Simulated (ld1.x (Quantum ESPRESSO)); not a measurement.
**Rubidium: generating and testing an ultrasoft potential**

Do these settings give a usable potential? It is generated, then checked for transferability, scattering, ghosts and hardness.

The numbers are computed with ld1.x (Quantum ESPRESSO) 7.5 (PBE, scalar-relativistic, spin-unpolarised reference atom).

**1. The atom and the settings**

Typed settings, in words:

| Item | Value |
| --- | --- |
| element | rubidium (Rb, Z = 37) |
| type | ultrasoft |
| frozen core | [Ar] 3d10 |
| valence charge | 9 |
| reference configuration | 4s2 4p6 5s1 5p0 |
| partial waves | 4s (bound): rcut 1.95, rcutus 2.25 bohr; 5s (bound): rcut 1.95, rcutus 2.25 bohr; 4p (bound): rcut 2.65, rcutus 2.95 bohr; 5p (bound, empty): rcut 2.65, rcutus 2.95 bohr; 4d channel at 0.05 Ry: rcut 1.75, rcutus 2.35 bohr; 4d channel at 2.05 Ry: rcut 1.75, rcutus 2.35 bohr |
| local potential | all-electron potential smoothed inside 2.35 bohr (lloc = -1) |
| core correction | not asked for |
| augmentation charge | PSQ, inside the norm-conserving radii |

An earlier all-electron run gives the scale for the radii.

All-electron outer shells of the reference configuration (PBE, scalar-relativistic, ld1.x):

```json
{"shell": "3p", "level (eV)": "-224.88", "outermost node (bohr)": "0.19", "outermost maximum (bohr)": "0.44"}
{"shell": "3d", "level (eV)": "-103.96", "outermost node (bohr)": "–", "outermost maximum (bohr)": "0.39"}
{"shell": "4s", "level (eV)": "-31.89", "outermost node (bohr)": "0.62", "outermost maximum (bohr)": "1.25"}
{"shell": "4p", "level (eV)": "-15.96", "outermost node (bohr)": "0.64", "outermost maximum (bohr)": "1.42"}
{"shell": "5s", "level (eV)": "-2.23", "outermost node (bohr)": "1.79", "outermost maximum (bohr)": "4.38"}
{"shell": "5p", "level (eV)": "-0.75", "outermost node (bohr)": "2.21", "outermost maximum (bohr)": "6.21"}
```

**2. Generation**

Contents of Rb.in:

```
 &input
   title='Rb', zed=37., rel=1, dft='PBE', iswitch=3,
   config='[Kr] 4d-2 5s1 5p0',
   nld=3, rlderiv=3.20, eminld=-4.0, emaxld=5.0, deld=0.02
 /
 &inputp
   pseudotype=3, tm=.true., lloc=-1, rcloc=2.35,
   nlcc=.false.,
   which_augfun='PSQ', rmatch_augfun_nc=.true.,
   file_pseudopw='Rb.UPF', file_wfcaegen='ae.wfc', file_wfcncgen='nc.wfc', file_beta='beta', file_chi='chi', file_wfcusgen='us.wfc'
 /
6
4S  1  0   2.00   0.00  1.95  2.25  0.0
5S  2  0   1.00   0.00  1.95  2.25  0.0
4P  2  1   6.00   0.00  2.65  2.95  0.0
5P  3  1   0.00   0.00  2.65  2.95  0.0
4D  3  2  -2.00   0.05  1.75  2.35  0.0
4D  3  2  -2.00   2.05  1.75  2.35  0.0
 &test
   configts(1)='4s2 4p6 5s1 5p0'
 /
```

Run with:

```bash
$ ld1.x < Rb.in > Rb.out
```

What the program wrote to Rb.out (without the banner and most projector matrices):

```text
     Program LD1 v.7.5
     --------------------------- All-electron run ----------------------------

     Rb
     scalar relativistic calculation

     atomic number is 37.00
     dft =PBE   lsd =0 sic =0 latt =0  beta=0.20 tr2=1.0E-14
     Exchange-correlation= PBE
                           (   1   4   3   4   0   0   0)
     mesh =1219 r(mesh) = 100.89517 a.u. xmin = -7.00 dx = 0.01250
     1 Ry =  13.60569312 eV, c = 137.03599908

     n l     nl                  e(Ry)          e(Ha)          e(eV)
     1 0     1S 1( 2.00)     -1104.9653      -552.4827    -15033.8190
     2 0     2S 1( 2.00)      -147.6027       -73.8014     -2008.2376
     2 1     2P 1( 6.00)      -130.8456       -65.4228     -1780.2446
     3 0     3S 1( 2.00)       -21.9027       -10.9513      -298.0010
     3 1     3P 1( 6.00)       -16.5281        -8.2640      -224.8757
     4 0     4S 1( 2.00)        -2.3441        -1.1720       -31.8931
     4 1     4P 1( 6.00)        -1.1733        -0.5867       -15.9639
     3 2     3D 1(10.00)        -7.6412        -3.8206      -103.9637
     5 0     5S 1( 1.00)        -0.1640        -0.0820        -2.2314
     5 1     5P 1( 0.00)        -0.0550        -0.0275        -0.7488

     final scf error:  3.4E-15 reached in  35 iterations

     Etot =   -5962.397269 Ry,   -2981.198635 Ha,  -81122.547526 eV

     Ekin =    6106.474080 Ry,    3053.237040 Ha,   83082.812402 eV
     Encl =  -14369.272565 Ry,   -7184.636283 Ha, -195503.912926 eV
     Eh   =    2501.730071 Ry,    1250.865036 Ha,   34037.771627 eV
     Exc  =    -201.328856 Ry,    -100.664428 Ha,   -2739.218628 eV

     normalization and overlap integrals

     s(1S/1S) =  1.000000  <r> =   0.0403  <r2> =    0.0022  r(max) =   0.0264
     s(2S/2S) =  1.000000  <r> =   0.1778  <r2> =    0.0373  r(max) =   0.1498
     s(2P/2P) =  1.000000  <r> =   0.1551  <r2> =    0.0294  r(max) =   0.1196
     s(3S/3S) =  1.000000  <r> =   0.5106  <r2> =    0.2994  r(max) =   0.4500
     s(3P/3P) =  1.000000  <r> =   0.5188  <r2> =    0.3145  r(max) =   0.4444
     s(4S/4S) =  1.000000  <r> =   1.4556  <r2> =    2.4173  r(max) =   1.2543
     s(4P/4P) =  1.000000  <r> =   1.7265  <r2> =    3.4651  r(max) =   1.4213
     s(3D/3D) =  1.000000  <r> =   0.5253  <r2> =    0.3382  r(max) =   0.3922
     s(5S/5S) =  1.000000  <r> =   5.2464  <r2> =   31.6785  r(max) =   4.3780
     s(5P/5P) =  1.000000  <r> =   7.6044  <r2> =   66.9191  r(max) =   6.2126

     ------------------------ End of All-electron run ------------------------

     --------------------- Generating US pseudopotential ---------------------

      Generating local potential from pseudized AE potential:
      Matching radius rcloc =   2.3500

      Local pseudo, rcloc= 2.373 Estimated cut-off energy=     4.44 Ry
      Wfc-us  4S rcutus= 2.257  Estimated cut-off energy=    10.54 Ry
      Wfc-us  5S rcutus= 2.257  Estimated cut-off energy=    21.05 Ry
      Wfc-us  4P rcutus= 2.972  Estimated cut-off energy=     9.65 Ry
      Wfc-us  5P rcutus= 2.972  Estimated cut-off energy=    18.09 Ry
      Wfc-us  4D rcutus= 2.373  Estimated cut-off energy=    19.39 Ry
      Wfc-us  4D rcutus= 2.373  Estimated cut-off energy=    28.95 Ry

     Q pseudized with Bessel functions
     Expected ecutrho=     147.9642 due to l1=  2   l2=  2

     ------------------- End of pseudopotential generation -------------------

     [... the all-electron block is printed once more ...]


     Computing logarithmic derivative in   3.18309
     Computing logarithmic derivative in   3.18309
     Computing the partial wave expansion
     R is outside the sphere for l=    0 j= 0.00
     R is outside the sphere for l=    0 j= 0.00
     R is outside the sphere for l=    1 j= 0.00
     R is outside the sphere for l=    1 j= 0.00
     R is outside the sphere for l=    2 j= 0.00
     R is outside the sphere for l=    2 j= 0.00

     ---------------------- Testing the pseudopotential ----------------------

     Rb
     scalar relativistic calculation

     atomic number is 37.00   valence charge is  9.00
     dft =PBE   lsd =0 sic =0 latt =0  beta=0.20 tr2=1.0E-14
     mesh =1219 r(mesh) = 100.89517 xmin = -7.00 dx = 0.01250

     n l     nl             e AE (Ry)        e PS (Ry)    De AE-PS (Ry)
     1 0     4S   1( 2.00)       -2.34410       -2.34409       -0.00001
     2 1     4P   1( 6.00)       -1.17332       -1.17331       -0.00001
     2 0     5S   1( 1.00)       -0.16400       -0.16400       -0.00000
     3 1     5P   1( 0.00)       -0.05503       -0.05503       -0.00000

     eps = 9.1E-16  iter =  9

     Etot =   -5962.397269 Ry,   -2981.198635 Ha,  -81122.547526 eV
     Etotps =   -48.833092 Ry,     -24.416546 Ha,    -664.408062 eV

     Ekin =      10.223130 Ry,       5.111565 Ha,     139.092765 eV
     Encl =     -94.908459 Ry,     -47.454229 Ha,   -1291.295367 eV
     Ehrt =      39.105438 Ry,      19.552719 Ha,     532.056584 eV
     Ecxc =      -7.281507 Ry,      -3.640754 Ha,     -99.069953 eV
     Epseu=       4.028307 Ry,       2.014154 Ha,      54.807909 eV

     ---------------------- End of pseudopotential test ----------------------
```

It took 0.89 s on 1 thread of Neoverse-V2, shared host. This counts the later configuration tests of the new file too.

All-electron and pseudo partial waves u(r) = r·R(r), from the program's wave files:

```
r (bohr)    4p AE   4p PS
   0.148   0.1421  0.0126
   0.295  -0.3286  0.0491
   0.443  -0.3660  0.1071
   0.590  -0.1098  0.1809
   0.738   0.2076  0.2658
   0.885   0.4747  0.3540
   1.033   0.6654  0.4400
   1.180   0.7804  0.5165
   1.328   0.8342  0.5793
   1.475   0.8417  0.6239
   1.623   0.8170  0.6488
   1.770   0.7721  0.6535
   1.918   0.7150  0.6396
   2.065   0.6528  0.6100
   2.213   0.5890  0.5682
   2.360   0.5272  0.5190
   2.508   0.4682  0.4661
   2.655   0.4140  0.4138
   2.802   0.3645  0.3646
   2.950   0.3195  0.3195
   3.098   0.2793  0.2793
   3.245   0.2437  0.2437
   3.393   0.2121  0.2121
   3.540   0.1844  0.1844
   3.688   0.1600  0.1600
   3.835   0.1387  0.1387
```

**3. Testing the new file in other configurations**

Contents of Rb.test.in:

```
 &input
   title='Rb', zed=37., rel=1, dft='PBE', iswitch=2,
   config='[Kr] 4d-2 5s1 5p0'
 /
 &test
   file_pseudo='Rb.UPF', nconf=6,
   configts(1)='4s2 4p6 5s1 5p0',
   configts(2)='4s2 4p6 5s0 5p0',
   configts(3)='4s2 4p6 5s0.5 5p0',
   configts(4)='4s2 4p6 5s0 5p1',
   configts(5)='4s1 4p6 5s1 5p0',
   configts(6)='4s2 4p5 5s1 5p0'
 /
```

Run with:

```bash
$ ld1.x < Rb.test.in > Rb.test.out
```

Rb.test.out, the pseudopotential blocks:

```text
     ---------------------- Testing the pseudopotential ----------------------

     Rb
     scalar relativistic calculation

     atomic number is 37.00   valence charge is  9.00
     dft =PBE   lsd =0 sic =0 latt =0  beta=0.20 tr2=1.0E-14
     mesh =1219 r(mesh) = 100.89517 xmin = -7.00 dx = 0.01250

     n l     nl             e AE (Ry)        e PS (Ry)    De AE-PS (Ry)
     1 0     4S   1( 2.00)       -2.34410       -2.34409       -0.00001
     2 1     4P   1( 6.00)       -1.17332       -1.17331       -0.00001
     2 0     5S   1( 1.00)       -0.16400       -0.16400       -0.00000
     3 1     5P   1( 0.00)       -0.05503       -0.05503       -0.00000

     eps = 9.1E-16  iter =  9

     Etot =   -5962.397269 Ry,   -2981.198635 Ha,  -81122.547526 eV
     Etotps =   -48.833092 Ry,     -24.416546 Ha,    -664.408062 eV

     Ekin =      10.223130 Ry,       5.111565 Ha,     139.092765 eV
     Encl =     -94.908459 Ry,     -47.454229 Ha,   -1291.295367 eV
     Ehrt =      39.105438 Ry,      19.552719 Ha,     532.056584 eV
     Ecxc =      -7.281507 Ry,      -3.640754 Ha,     -99.069953 eV
     Epseu=       4.028307 Ry,       2.014154 Ha,      54.807909 eV

     ---------------------- End of pseudopotential test ----------------------
```

5 tests gave no usable energy difference (4s2 4p6 5s0 5p0; 4s2 4p6 5s0.5 5p0; 4s2 4p6 5s0 5p1; 4s1 4p6 5s1 5p0; others); the test run stopped with "negative rho".

**4. Does it scatter like the atom?**

Taken from the files of the generation run. The phase is arctan(r·u′/u) with u = r·R, unwrapped, with energies in Ry. A pole is an energy at which the radial function vanishes at the test radius. The pseudo phase is shifted by a multiple of π to meet the all-electron one at the reference energy. Levels narrower than the energy grid can be missing from the poles. Left out: s, p, where the overlap operator is not positive , so their phases aren't trusted. The last column is the largest difference on the grid between −1 and +1 Ry.

| channel | radius (bohr) | reference (Ry) | poles AE | poles PS | window around the reference with phases within 0.05 rad (Ry) | largest difference near zero (rad) |
| --- | --- | --- | --- | --- | --- | --- |
| d | 3.18 | 0.05 | 0.89 | 0.89 | the whole range | 0.000 |

Phases (rad) along the scan:

```
E (Ry)    d AE    d PS
 -4.00   1.414   1.414
 -3.52   1.404   1.404
 -3.04   1.391   1.391
 -2.56   1.374   1.375
 -2.08   1.353   1.353
 -1.60   1.321   1.321
 -1.12   1.270   1.270
 -0.64   1.166   1.166
 -0.16   0.803   0.803
  0.32  -1.017  -1.016
  0.80  -1.534  -1.534
  1.28  -1.694  -1.694
  1.76  -1.843  -1.843
  2.24  -2.160  -2.160
  2.72  -3.461  -3.450
  3.20  -4.324  -4.316
  3.68  -4.530  -4.523
  4.16  -4.621  -4.613
  4.64  -4.676  -4.666
```

**5. Cutoff and ghost test in a Bessel basis**

This step uses the generator's waves and projectors in a separate script. Basis: spherical Bessel functions vanishing at 20 bohr, q² up to the cutoff; potential fixed at the reference.

No cutoffs are read. The overlap operator is not positive in s, p (lowest eigenvalue -10.184), so the test is not defined there. The ghost test is not conclusive.

**6. Outcome**

```
                                                quantity                        value
                                                 cutoffs               not determined
                                            bound ghosts               not determined
                                     configuration tests  no usable energy difference
largest phase difference near zero energy, channels read                    0.000 rad
         lowest eigenvalue of the overlap (Bessel basis)                  -10.184 (p)
               density cutoff estimated by the generator                       148 Ry
```

**Reading.** The overlap operator is not positive definite in s, p, so a plane-wave run would break down once the basis is large enough. The test run broke off, so later configurations gave nothing; no test gave an energy difference. No cutoffs are read. Ghosts could not be judged. Near zero energy the phases of the channels with partial waves that could be evaluated agree within 0.001 rad.
